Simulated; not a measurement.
# GaOs: a trial structure relaxed

Where does GaOs go from the start given, CrB type (Cmcm, No. 63)?

Program: an electronic-structure code. Level of theory: DFT PBE, scalar-relativistic, plane waves, PAW. These are calculated values, not measurements.

## (1) The starting structure

Symmetry: Cmcm, No. 63, orthorhombic system. The conventional cell has a = 3.591 Å, b = 9.474 Å, c = 3.566 Å, α = 90.00°, β = 90.00°, γ = 90.00°. Ga (site symmetry m2m) is surrounded by 7 Os at 2.58 to 2.88 Å. Os (site symmetry m2m) has 2 Os at 2.02 Å as nearest neighbours.

Structure file:

```
Ga Os
1.0
     1.79534   -4.73704    0.00000
     1.79534    4.73704    0.00000
     0.00000    0.00000    3.56643
Ga Os
2 2
Direct
  0.85400 0.14600 0.75000
  0.14600 0.85400 0.25000
  0.55000 0.45000 0.75000
  0.45000 0.55000 0.25000
```

## (2) Probe: one point at the start

input.yaml reads:

```yaml
crystal:
  lattice:
    - [1.7953433793, -4.7370377678, 0.0]
    - [1.7953433793, 4.7370377678, 0.0]
    - [0.0, 0.0, 3.5664253617]
  atoms:
    - { symbol: Ga, position: [0.854, 0.146, 0.75] }
    - { symbol: Ga, position: [0.146, 0.854, 0.25] }
    - { symbol: Os, position: [0.55, 0.45, 0.75] }
    - { symbol: Os, position: [0.45, 0.55, 0.25] }
basis:
  ecutwfc: 420
kpoints:
  mp_grid: { grid: [6, 6, 6] }
hamiltonian:
  xc: pbe
scf:
  occupations: { method: gaussian, width: 0.1 }
  lower_state_search: "off"
output:
  forces: true
  stress: true
  eigenvalues: true
```

Launch:

```bash
$ dft run input.yaml --threads 1 --pin off --max-ram 2560MiB --backend cpu --events-out ev --progress --plain --runs-dir out
```

The log of the run (excerpt; [...] marks lines left out):

```text
[...]
SCF converged after 7 iterations
Free energy (F): -30327.743851 eV
[...]
E sigma→0 (E₀):  -30327.739239 eV
Entropy (-TS):   -0.009223 eV (-2.306 meV/atom)
Fermi energy:    18.156460 eV
[...]
--- Forces (eV/Å), atoms counted from 1 ---
  atom   1  Ga     0.00000000     2.41849309     0.00000000
  atom   2  Ga     0.00000000    -2.41849309     0.00000000
  atom   3  Os     0.00000000   -15.49559430     0.00000000
  atom   4  Os     0.00000000    15.49559430     0.00000000
[...]
--- Stress (GPa, compression-positive) ---
       27.555187       0.000000       0.000000
        0.000000      46.807018       0.000000
        0.000000       0.000000     154.163912
  P = ⅓ Tr σ = 76.1754 GPa (761.754 kbar)
--- Band table (eV; the first three rows and the last of 52) ---
[...]
```

It took 4.8 s on 1 thread of Intel Xeon 6975P-C (Granite Rapids), shared host; peak memory 0.41 GiB.

The probe gives pressure 76.2 GPa, largest force 15.50 eV/Å, gap on this mesh none (metal). With stress or forces this large, a rough relaxation on a coarse mesh goes ahead of the careful one.

## (3) Rough relaxation on the coarse mesh

input.yaml: that of step 2 with these lines changed.

```diff
@@ -23 +23,6 @@
   eigenvalues: true
+relax:
+  adjacent_minimum: "off"
+  f_tol: 0.04
+  max_steps: 70
+  cell: { stress_tol: 0.4 }
```

Launch:

```bash
$ dft run input.yaml --threads 1 --pin off --max-ram 2560MiB --backend cpu --events-out ev --progress --plain --runs-dir out
```

The log of the run:

```text
Warning: RAYON_NUM_THREADS=1 ignored (pool sized by the plan → 1); use --threads N
Engine: dft, x86_64-unknown-linux-gnu
Pseudopotentials: kind: paw
Pseudopotential: Ga, paw, valence charge 13, recommended cutoff 420 eV (normal), Ga.paw
Pseudopotential: Os, paw, valence charge 16, recommended cutoff 420 eV (normal), Os.paw
Functional definition: PBE
  parameter kappa = 0.804
  parameter beta = 0.06672455060314922
  exchange = pbe_x(kappa = kappa, mu = beta*pi^2/3)
  correlation = pbe_c(beta = beta)
Crystal: 4 atoms, lattice volume = 60.662 Å³
Basis set: ecut = 420 eV, 1179 PW (Γ), exchange–correlation on 72×72×48 points (8 copies of the dense FFT grid, shifted against one another)
Bands: 35, of which v1, the nominal top of the filled ones, is band 29 counted from 1 (28 counted from 0)
Symmetry: 8 space group operations
Space group: Cmcm (ITA 63), of the structure as read, at distance tolerance 3.9e-5 Å
k-points: 52 of 216
Non-local potential: Ga, projectors of the file, l = 0: 2, l = 1: 2, l = 2: 3, l = 3: 1
Non-local potential: Os, projectors of the file, l = 0: 3, l = 1: 2, l = 2: 2, l = 3: 1
PAW form: soft (Blöchl's): semilocal exchange-correlation on the pseudo side does not see the compensation charge
PAW one-centre angular grid: Ga, 590 points (default); XC on 64 Gauss nodes
PAW one-centre angular grid: Os, 590 points (default); XC on 64 Gauss nodes
Initial density: superposition of atomic densities (neutral atoms: chi_scale 0, normalization atom), corrected by the library's trained network
Initial wavefunctions: pseudopotential atomic-orbital guess
Functional: x = pbe(κ = 0.804, μ = 0.2195149727645171), c = pbe(β = 0.06672455060314922)
SCF iter   1: F=—  HF=-30327.748489 eV  |F-HF|=—  |Δ(HF+E_count)|=         —  Δρ=9.68e-3  dr2=2.29e-2  ethr=1.77e-3  ⟨swp⟩=5.5  Hψ=6875  notcnv=0  defer=4
preconditioner: auto → Kerker (q_TF=auto, 2.708 Å⁻¹)  [metal: Δε(μ)=0.050 eV  Ē_g=12.789 eV  σ=0.100 eV  W_gap=0.26  n_scr=26 (ndim 8)  ℏωp=30.9 eV  f_vac=0.000  D(μ)=1.82/eV (n_scr^D=12)]
SCF iter   2: F=—  HF=-30327.745622 eV  |F-HF|=—  |Δ(HF+E_count)|=   2.87e-3  Δρ=5.53e-3  dr2=9.69e-3  ethr=3.95e-5  ⟨swp⟩=1.5  Hψ=2271  notcnv=0  defer=5
SCF iter   3: F=—  HF=-30327.744110 eV  |F-HF|=—  |Δ(HF+E_count)|=   1.51e-3  Δρ=7.70e-4  dr2=4.88e-4  ethr=1.67e-5  ⟨swp⟩=2.7  Hψ=2928  notcnv=0  defer=5
SCF iter   4: F=—  HF=-30327.743920 eV  |F-HF|=—  |Δ(HF+E_count)|=   1.89e-4  Δρ=4.78e-4  dr2=1.87e-4  ethr=8.41e-7  ⟨swp⟩=2.0  Hψ=2752  notcnv=0  defer=5
SCF iter   5: F=—  HF=-30327.743857 eV  |F-HF|=—  |Δ(HF+E_count)|=   6.33e-5  Δρ=2.11e-4  dr2=4.53e-5  ethr=3.22e-7  ⟨swp⟩=2.0  Hψ=2397  notcnv=0  defer=5
SCF iter   6: F=—  HF=-30327.743852 eV  |F-HF|=—  |Δ(HF+E_count)|=   5.45e-6  Δρ=4.82e-5  dr2=2.44e-6  ethr=7.82e-8  ⟨swp⟩=2.0  Hψ=2841  notcnv=0  defer=5
SCF iter   7: F=-30327.743851 eV  HF=-30327.743851 eV  |F-HF|=1.61e-8  |Δ(HF+E_count)|=   7.28e-7  Δρ=7.21e-6  dr2=4.66e-8  ethr=1.72e-10  ⟨swp⟩=7.0  Hψ=8917  notcnv=0
SCF 1 converged in 7 iterations: F = -30327.743851 eV  dr2 = 4.66e-8
relax step   1: F+E_penalty+E_count = -30327.74385081 eV  Δ(F+E_penalty+E_count) = +0.000e0 eV  max|allowed force component| = 1.550e1 eV/Å  Δτ_max = 0.0000 Å  P = +76.175 GPa  Ω = 60.662 Å³  (7 SCF iters, dr2 threshold 1.00e-7 eV, accepted)
Crystal: 4 atoms, lattice volume = 64.823 Å³
Basis set: ecut = 420 eV, 1279 PW (Γ), exchange–correlation on 72×72×48 points (8 copies of the dense FFT grid, shifted against one another)
Initial density: handed on by an earlier stage of this run
Initial wavefunctions: those handed on with the density
iter 1 solved again at ethr=9.32e-4 eV; its pass at ethr=3.10e-3 eV (dr2=5.40e-1 eV) is discarded
SCF iter   1: F=—  HF=-30332.627915 eV  |F-HF|=—  |Δ(HF+E_count)|=         —  Δρ=2.49e-2  dr2=5.40e-1  ethr=9.32e-4  ⟨swp⟩=1.0  Hψ=9926  notcnv=0
preconditioner: auto → Kerker (q_TF=auto, 2.678 Å⁻¹)  [metal: Δε(μ)=0.021 eV  Ē_g=11.997 eV  σ=0.100 eV  W_gap=0.12  n_scr=26 (ndim 8)  ℏωp=29.9 eV  f_vac=0.000  D(μ)=2.42/eV (n_scr^D=20)]
SCF iter   2: F=—  HF=-30332.567565 eV  |F-HF|=—  |Δ(HF+E_count)|=   6.03e-2  Δρ=1.40e-2  dr2=2.02e-1  ethr=9.30e-4  ⟨swp⟩=2.0  Hψ=2098  notcnv=0
SCF iter   3: F=—  HF=-30332.529275 eV  |F-HF|=—  |Δ(HF+E_count)|=   3.83e-2  Δρ=2.15e-3  dr2=4.45e-3  ethr=3.48e-4  ⟨swp⟩=2.0  Hψ=2544  notcnv=0
SCF iter   4: F=—  HF=-30332.528430 eV  |F-HF|=—  |Δ(HF+E_count)|=   8.46e-4  Δρ=5.86e-4  dr2=3.09e-4  ethr=7.68e-6  ⟨swp⟩=3.0  Hψ=3867  notcnv=0
SCF iter   5: F=—  HF=-30332.528501 eV  |F-HF|=—  |Δ(HF+E_count)|=   7.15e-5  Δρ=3.99e-4  dr2=7.04e-5  ethr=5.32e-7  ⟨swp⟩=2.0  Hψ=2884  notcnv=0
SCF iter   6: F=—  HF=-30332.528414 eV  |F-HF|=—  |Δ(HF+E_count)|=   8.71e-5  Δρ=1.25e-4  dr2=9.17e-6  ethr=1.21e-7  ⟨swp⟩=2.0  Hψ=2864  notcnv=0
SCF iter   7: F=—  HF=-30332.528416 eV  |F-HF|=—  |Δ(HF+E_count)|=   1.83e-6  Δρ=3.60e-5  dr2=9.31e-7  ethr=1.58e-8  ⟨swp⟩=2.7  Hψ=3104  notcnv=0
SCF iter   8: F=-30332.528416 eV  HF=-30332.528416 eV  |F-HF|=1.59e-9  |Δ(HF+E_count)|=   3.05e-7  Δρ=8.71e-6  dr2=5.74e-8  ethr=6.90e-10  ⟨swp⟩=7.2  Hψ=7915  notcnv=0
SCF 2 converged in 8 iterations: F = -30332.528416 eV  dr2 = 5.74e-8
relax step   2: F+E_penalty+E_count = -30332.52841614 eV  Δ(F+E_penalty+E_count) = -4.785e0 eV  max|allowed force component| = 3.753e0 eV/Å  Δτ_max = 0.1612 Å  P = +16.599 GPa  Ω = 64.823 Å³  energy of the carried Pulay correction = -2.364e-3 eV  (8 SCF iters, dr2 threshold 4.00e-7 eV, accepted)
Crystal: 4 atoms, lattice volume = 64.865 Å³
Basis set: ecut = 420 eV, 1283 PW (Γ), exchange–correlation on 72×72×48 points (8 copies of the dense FFT grid, shifted against one another)
iter 1 solved again at ethr=1.14e-4 eV; its pass at ethr=3.10e-3 eV (dr2=6.59e-2 eV) is discarded
SCF iter   1: F=—  HF=-30333.098088 eV  |F-HF|=—  |Δ(HF+E_count)|=         —  Δρ=9.26e-3  dr2=6.60e-2  ethr=1.14e-4  ⟨swp⟩=1.2  Hψ=10040  notcnv=0
preconditioner: auto → Kerker (q_TF=auto, 2.678 Å⁻¹)  [metal: Δε(μ)=0.002 eV  Ē_g=11.797 eV  σ=0.100 eV  W_gap=0.01  n_scr=26 (ndim 8)  ℏωp=29.9 eV  f_vac=0.000  D(μ)=3.04/eV (n_scr^D=26)]
SCF iter   2: F=—  HF=-30333.089299 eV  |F-HF|=—  |Δ(HF+E_count)|=   8.79e-3  Δρ=4.96e-3  dr2=2.24e-2  ethr=1.14e-4  ⟨swp⟩=1.0  Hψ=1820  notcnv=0
SCF iter   3: F=—  HF=-30333.085527 eV  |F-HF|=—  |Δ(HF+E_count)|=   3.77e-3  Δρ=6.84e-4  dr2=3.02e-4  ethr=3.87e-5  ⟨swp⟩=2.4  Hψ=2690  notcnv=0
SCF iter   4: F=—  HF=-30333.085599 eV  |F-HF|=—  |Δ(HF+E_count)|=   7.19e-5  Δρ=1.89e-4  dr2=4.90e-5  ethr=5.20e-7  ⟨swp⟩=2.0  Hψ=3280  notcnv=0
SCF iter   5: F=—  HF=-30333.085593 eV  |F-HF|=—  |Δ(HF+E_count)|=   5.66e-6  Δρ=1.18e-4  dr2=7.03e-6  ethr=8.45e-8  ⟨swp⟩=2.0  Hψ=2920  notcnv=0
SCF iter   6: F=—  HF=-30333.085587 eV  |F-HF|=—  |Δ(HF+E_count)|=   6.74e-6  Δρ=4.59e-5  dr2=1.13e-6  ethr=1.21e-8  ⟨swp⟩=2.1  Hψ=2915  notcnv=0
SCF iter   7: F=-30333.085587 eV  HF=-30333.085587 eV  |F-HF|=6.78e-8  |Δ(HF+E_count)|=   4.83e-8  Δρ=1.22e-5  dr2=1.70e-7  ethr=6.90e-10  ⟨swp⟩=6.7  Hψ=8265  notcnv=0
SCF 3 converged in 7 iterations: F = -30333.085587 eV  dr2 = 1.70e-7
relax step   3: F+E_penalty+E_count = -30333.08558671 eV  Δ(F+E_penalty+E_count) = -5.572e-1 eV  max|allowed force component| = 1.401e0 eV/Å  Δτ_max = 0.0367 Å  P = +8.286 GPa  Ω = 64.865 Å³  energy of the carried Pulay correction = -2.387e-3 eV  (7 SCF iters, dr2 threshold 4.00e-7 eV, accepted)
[... from here on, the SCF cycles and remarks between the steps are left out ...]
relax step   4: F+E_penalty+E_count = -30333.44273001 eV  Δ(F+E_penalty+E_count) = -3.571e-1 eV  max|allowed force component| = 1.010e-1 eV/Å  Δτ_max = 0.0204 Å  P = +2.690 GPa  Ω = 65.189 Å³  energy of the carried Pulay correction = -2.564e-3 eV  (7 SCF iters, dr2 threshold 4.00e-7 eV, accepted)
relax step   5: F+E_penalty+E_count = -30333.70766285 eV  Δ(F+E_penalty+E_count) = -2.649e-1 eV  max|allowed force component| = 2.202e-1 eV/Å  Δτ_max = 0.0267 Å  P = -0.157 GPa  Ω = 64.764 Å³  energy of the carried Pulay correction = -2.332e-3 eV  (7 SCF iters, dr2 threshold 4.00e-7 eV, accepted)
relax step   6: F+E_penalty+E_count = -30333.87837186 eV  Δ(F+E_penalty+E_count) = -1.707e-1 eV  max|allowed force component| = 1.465e-1 eV/Å  Δτ_max = 0.0225 Å  P = -0.097 GPa  Ω = 63.000 Å³  energy of the carried Pulay correction = -1.348e-3 eV  (7 SCF iters, dr2 threshold 4.00e-7 eV, accepted)
relax step   7: F+E_penalty+E_count = -30333.90493239 eV  Δ(F+E_penalty+E_count) = -2.656e-2 eV  max|allowed force component| = 3.017e-1 eV/Å  Δτ_max = 0.0049 Å  P = -2.458 GPa  Ω = 63.302 Å³  energy of the carried Pulay correction = -1.518e-3 eV  (6 SCF iters, dr2 threshold 4.00e-7 eV, accepted)
relax step   8: F+E_penalty+E_count = -30333.93784478 eV  Δ(F+E_penalty+E_count) = -3.291e-2 eV  max|allowed force component| = 4.938e-2 eV/Å  Δτ_max = 0.0481 Å  P = +1.233 GPa  Ω = 60.916 Å³  energy of the carried Pulay correction = -1.489e-4 eV  (8 SCF iters, dr2 threshold 4.00e-7 eV, accepted)
relax step   9: F+E_penalty+E_count = -30333.94523192 eV  Δ(F+E_penalty+E_count) = -7.387e-3 eV  max|allowed force component| = 4.173e-2 eV/Å  Δτ_max = 0.0045 Å  P = -0.126 GPa  Ω = 61.548 Å³  energy of the carried Pulay correction = -5.169e-4 eV  (6 SCF iters, dr2 threshold 4.00e-7 eV, accepted)
relax step  10: F+E_penalty+E_count = -30333.94729891 eV  Δ(F+E_penalty+E_count) = -2.067e-3 eV  max|allowed force component| = 4.405e-2 eV/Å  Δτ_max = 0.0114 Å  P = +0.282 GPa  Ω = 61.467 Å³  energy of the carried Pulay correction = -4.696e-4 eV  (6 SCF iters, dr2 threshold 4.00e-7 eV, accepted)
relax step  11: F+E_penalty+E_count = -30333.94659109 eV  Δ(F+E_penalty+E_count) = +7.078e-4 eV  max|allowed force component| = 4.716e-2 eV/Å  Δτ_max = 0.0228 Å  P = -0.595 GPa  Ω = 61.541 Å³  energy of the carried Pulay correction = -5.126e-4 eV  (7 SCF iters, dr2 threshold 4.00e-7 eV, rejected (line search))
relax step  12: F+E_penalty+E_count = -30333.94826101 eV  Δ(F+E_penalty+E_count) = -9.621e-4 eV  max|allowed force component| = 9.140e-3 eV/Å  Δτ_max = 0.0093 Å  P = +0.043 GPa  Ω = 61.441 Å³  energy of the carried Pulay correction = -4.548e-4 eV  (9 SCF iters, accepted)
relax step  13: F+E_penalty+E_count = -30333.99159865 eV  Δ(F+E_penalty+E_count) = -4.334e-2 eV  max|allowed force component| = 1.016e-2 eV/Å  Δτ_max = 0.0000 Å  P = +1.238 GPa  Ω = 61.441 Å³  stress off target by 3.27e0 GPa  SCF on the basis re-selected at this cell (its energy is not comparable with the rows above)  (7 SCF iters)
relax step  14: F+E_penalty+E_count = -30333.99813119 eV  Δ(F+E_penalty+E_count) = -6.533e-3 eV  max|allowed force component| = 1.807e-2 eV/Å  Δτ_max = 0.0072 Å  P = -0.005 GPa  Ω = 61.775 Å³  energy of the carried Pulay correction = -1.913e-4 eV  (6 SCF iters, dr2 threshold 4.00e-7 eV, accepted)
iter 1 solved again at ethr=8.61e-8 eV; its pass at ethr=3.10e-3 eV (dr2=4.99e-5 eV) is discarded
SCF iter   1: F=—  HF=-30333.998092 eV  |F-HF|=—  |Δ(HF+E_count)|=         —  Δρ=3.24e-4  dr2=1.46e-6  ethr=8.61e-8  ⟨swp⟩=3.0  Hψ=10887  notcnv=0
preconditioner: auto → Kerker (q_TF=auto, 2.700 Å⁻¹)  [metal: Δε(μ)=0.033 eV  Ē_g=11.980 eV  σ=0.100 eV  W_gap=0.18  n_scr=22 (ndim 8)  ℏωp=30.6 eV  f_vac=0.000  D(μ)=3.67/eV (n_scr^D=44)]
SCF iter   2: F=—  HF=-30333.998263 eV  |F-HF|=—  |Δ(HF+E_count)|=   1.71e-4  Δρ=1.65e-4  dr2=4.01e-7  ethr=2.51e-9  ⟨swp⟩=2.3  Hψ=2494  notcnv=0
SCF iter   3: F=—  HF=-30333.998313 eV  |F-HF|=—  |Δ(HF+E_count)|=   4.96e-5  Δρ=1.72e-5  dr2=1.92e-8  ethr=6.92e-10  ⟨swp⟩=2.0  Hψ=2340  notcnv=0
SCF iter   4: F=—  HF=-30333.998313 eV  |F-HF|=—  |Δ(HF+E_count)|=   4.42e-7  Δρ=2.27e-6  dr2=2.91e-9  ethr=3.31e-11  ⟨swp⟩=2.0  Hψ=2831  notcnv=0
iter 5 did not close the SCF: its close was put off for the readings that it lacked (scf_convergence_deferred on its scf_iter line)
SCF iter   5: F=-30333.998313 eV  HF=-30333.998313 eV  |F-HF|=3.64e-11  |Δ(HF+E_count)|=   2.57e-9  Δρ=4.42e-7  dr2=1.05e-10  ethr=5.02e-12  ⟨swp⟩=2.0  Hψ=2728  notcnv=0
SCF iter   6: F=-30333.998313 eV  HF=-30333.998313 eV  |F-HF|=7.28e-12  |Δ(HF+E_count)|=  7.28e-12  Δρ=1.10e-7  dr2=1.36e-11  ethr=1.00e-12  ⟨swp⟩=2.0  Hψ=5198  notcnv=0
SCF 15 converged in 6 iterations: F = -30333.998313 eV  dr2 = 1.36e-11
relax step  15: F+E_penalty+E_count = -30333.99831328 eV  Δ(F+E_penalty+E_count) = -1.821e-4 eV  max|allowed force component| = 1.805e-2 eV/Å  Δτ_max = 0.0000 Å  P = -0.011 GPa  Ω = 61.775 Å³  stress off target by 2.66e-1 GPa  SCF on the basis re-selected at this cell (its energy is not comparable with the rows above)  (6 SCF iters)
basis re-selected at this cell: Δ(F+E_penalty+E_count) = -1.821e-4 eV, ΔP = -0.006 GPa vs the last step (what re-selecting the basis moved, of the pressure what is left beyond the Pulay correction that the steps carried, after the strain that the cell walked since its last selection, with what the two solves' SCF thresholds leave and, on support functions, any second-order correction that the steps lacked; it is no measure of the basis error at this ecutwfc). This SCF's stress stands 2.66e-1 GPa from its target on what of the cell is left free (relax.cell.stress_tol is 4.00e-1 GPa) and its largest allowed force component is 1.81e-2 eV/Å (relax.f_tol is 4.00e-2 eV/Å): within both
SCF converged after 6 iterations
Free energy (F): -30333.998313 eV
Harris-Foulkes:  -30333.998313 eV  (|F-HF|=7.28e-12)
Internal energy: -30333.979971 eV  (E = F + TS)
E sigma→0 (E₀):  -30333.989142 eV
Entropy (-TS):   -0.018343 eV (-4.586 meV/atom)
Fermi energy:    17.612088 eV
--- Per-component energies (eV) ---
  E_band       = -244.442302
  E_kinetic    = 1359.282013
  E_local      = -5247.865004  (includes V_loc(G=0)·N_el)
  E_nonlocal   = 846.546602
  E_hartree    = 2362.747030
  E_xc         = -671.325043
  E_vxc        = -683.824395  (∫ρ·V_xc dr)
  E_paw        = -22002.846601  (= ΣΔE_a)
  E_vpaw       = -1244.075183  (= ΣTr[D̂ρ^β])
  E_aug_tail   = -0.000389  (compensation charges beyond the density's cutoff)
  E_ewald      = -6980.518578
  E_smearing   = -0.018343  (= −TS)
  E_closure    = -0.000000  (closes the sum)
  Σ components = -30333.998313   (vs F -30333.998313, Δ=0.00e0)
--- Forces (eV/Å), atoms counted from 1 ---
  atom   1  Ga     0.00000000     0.00471586     0.00000000
  atom   2  Ga     0.00000000    -0.00471586     0.00000000
  atom   3  Os     0.00000000     0.01805301     0.00000000
  atom   4  Os     0.00000000    -0.01805301     0.00000000
  max |Σ_I F_I| component: 3.47e-18 eV/Å
--- Stress (GPa, compression-positive) ---
       -0.063038       0.000000       0.000000
        0.000000      -0.236800       0.000000
        0.000000       0.000000       0.266422
  P = ⅓ Tr σ = -0.0111 GPa (-0.111 kbar)
--- Band table (eV; the first three rows and the last of 52) ---
  k-point 0: bands = ["-68.4106", "-68.3221", "-28.4195", "-27.8946", "-27.6813", "-27.6771", "-27.6027", "-27.5605", "2.7695", "2.8328", "2.8694", "2.9096", "2.9234", "2.9907", "3.0008", "3.0067", "3.0307", "3.0501", "6.2780", "10.3016", "12.6199", "13.7272", "13.8114", "14.1178", "15.6658", "15.7725", "15.9838", "16.7537", "16.7701", "17.4061", "18.4878", "19.3027", "20.0310", "23.9541", "25.0233"]
  k-point 1: bands = ["-68.4047", "-68.3280", "-28.3945", "-27.9510", "-27.6733", "-27.6620", "-27.5866", "-27.5686", "2.7756", "2.8300", "2.8655", "2.9266", "2.9274", "2.9743", "2.9847", "3.0213", "3.0304", "3.0442", "6.5565", "10.1494", "12.6975", "13.4872", "13.6615", "14.1023", "15.3153", "15.5097", "15.8961", "16.5425", "17.1113", "17.4964", "18.4840", "19.0723", "20.8543", "23.3381", "24.6730"]
  k-point 2: bands = ["-68.3886", "-68.3443", "-28.3217", "-28.0742", "-27.6512", "-27.6254", "-27.5908", "-27.5734", "2.7889", "2.8203", "2.8740", "2.9363", "2.9455", "2.9571", "2.9599", "3.0261", "3.0312", "3.0327", "7.3514", "9.5959", "12.5251", "12.6384", "13.5531", "14.3329", "15.3134", "15.4176", "15.8842", "16.0499", "17.5181", "17.7281", "18.4270", "18.4283", "21.5174", "22.4666", "25.9872"]
  k-point 51: bands = ["-68.3665", "-68.3665", "-28.2104", "-28.2104", "-27.6210", "-27.6210", "-27.5880", "-27.5880", "2.8019", "2.8019", "2.9366", "2.9366", "2.9474", "2.9474", "2.9844", "2.9844", "3.0311", "3.0311", "9.6718", "9.6718", "10.8337", "10.8337", "13.7405", "13.7405", "14.4962", "14.4962", "15.8302", "15.8302", "18.0833", "18.0833", "18.7594", "18.7594", "24.9920", "24.9920", "26.4636"]
--- Relaxed structure (13 steps of the walk, 12 accepted, 2 SCFs on fresh bases) ---
  F+E_penalty+E_count = -30333.99831328 eV   max|allowed force component| = 1.805e-2 eV/Å   (the final SCF, on the basis selected at the relaxed cell)
  cell:  # Å, volume = 61.7747 Å³
    - [1.4852348264953255, -4.837754782805391, 0.0]
    - [1.4852348264953255, 4.837754782805391, 0.0]
    - [0.0, 0.0, 4.29874594403386]
  atoms:
    - { symbol: Ga, position: [0.8346904468543161, 0.1653095531456839, 0.7500000000000001] }
    - { symbol: Ga, position: [0.1653095531456839, 0.8346904468543161, 0.25] }
    - { symbol: Os, position: [0.5669597654398237, 0.43304023456017626, 0.7500000000000001] }
    - { symbol: Os, position: [0.43304023456017626, 0.5669597654398237, 0.25] }
```

Wall time 76 s (1 thread of Intel Xeon 6975P-C (Granite Rapids), shared host); peak memory 0.44 GiB.

The steps of the relaxation:

| step | energy from step 1 (eV/cell) | largest force component (eV/Å) | pressure (GPa) | volume (Å³) |
| --- | --- | --- | --- | --- |
| 1 | 0.0000 | 15.4956 | 76.18 | 60.66 |
| 2 | -4.7846 | 3.7528 | 16.60 | 64.82 |
| 3 | -5.3417 | 1.4011 | 8.29 | 64.86 |
| 4 | -5.6989 | 0.1010 | 2.69 | 65.19 |
| 5 | -5.9638 | 0.2202 | -0.16 | 64.76 |
| 6 | -6.1345 | 0.1465 | -0.10 | 63.00 |
| 7 | -6.1611 | 0.3017 | -2.46 | 63.30 |
| 8 | -6.1940 | 0.0494 | 1.23 | 60.92 |
| 9 | -6.2014 | 0.0417 | -0.13 | 61.55 |
| 10 | -6.2034 | 0.0441 | 0.28 | 61.47 |
| 11 | -6.2027 | 0.0472 | -0.60 | 61.54 |
| 12 | -6.2044 | 0.0091 | 0.04 | 61.44 |
| 13 | -6.2477 | 0.0102 | 1.24 | 61.44 |
| 14 | -6.2543 | 0.0181 | -0.01 | 61.77 |
| 15 | -6.2545 | 0.0181 | -0.01 | 61.77 |

Step 1 is the start. Steps 13, 15 each repeat the geometry before them on a plane-wave basis chosen anew, so the energy can jump there without any move. Step 11 was tried and not accepted.

Lengths and angles in the start's conventional setting:

|  | before | after | change |
| --- | --- | --- | --- |
| a (Å) | 3.591 | 2.970 | -17.3 % |
| b (Å) | 9.474 | 9.676 | +2.1 % |
| c (Å) | 3.566 | 4.299 | +20.5 % |
| volume (Å³/atom) | 15.17 | 15.44 | +1.8 % |
| shortest distance (Å) | 2.019 | 2.510 | +24.3 % |
| space group (0.01 Å) | Cmcm | Cmcm | same |

The run keeps the 8 symmetry operations of the start, so it could not have lowered the symmetry.

(Part 1 of 3 ends here.)
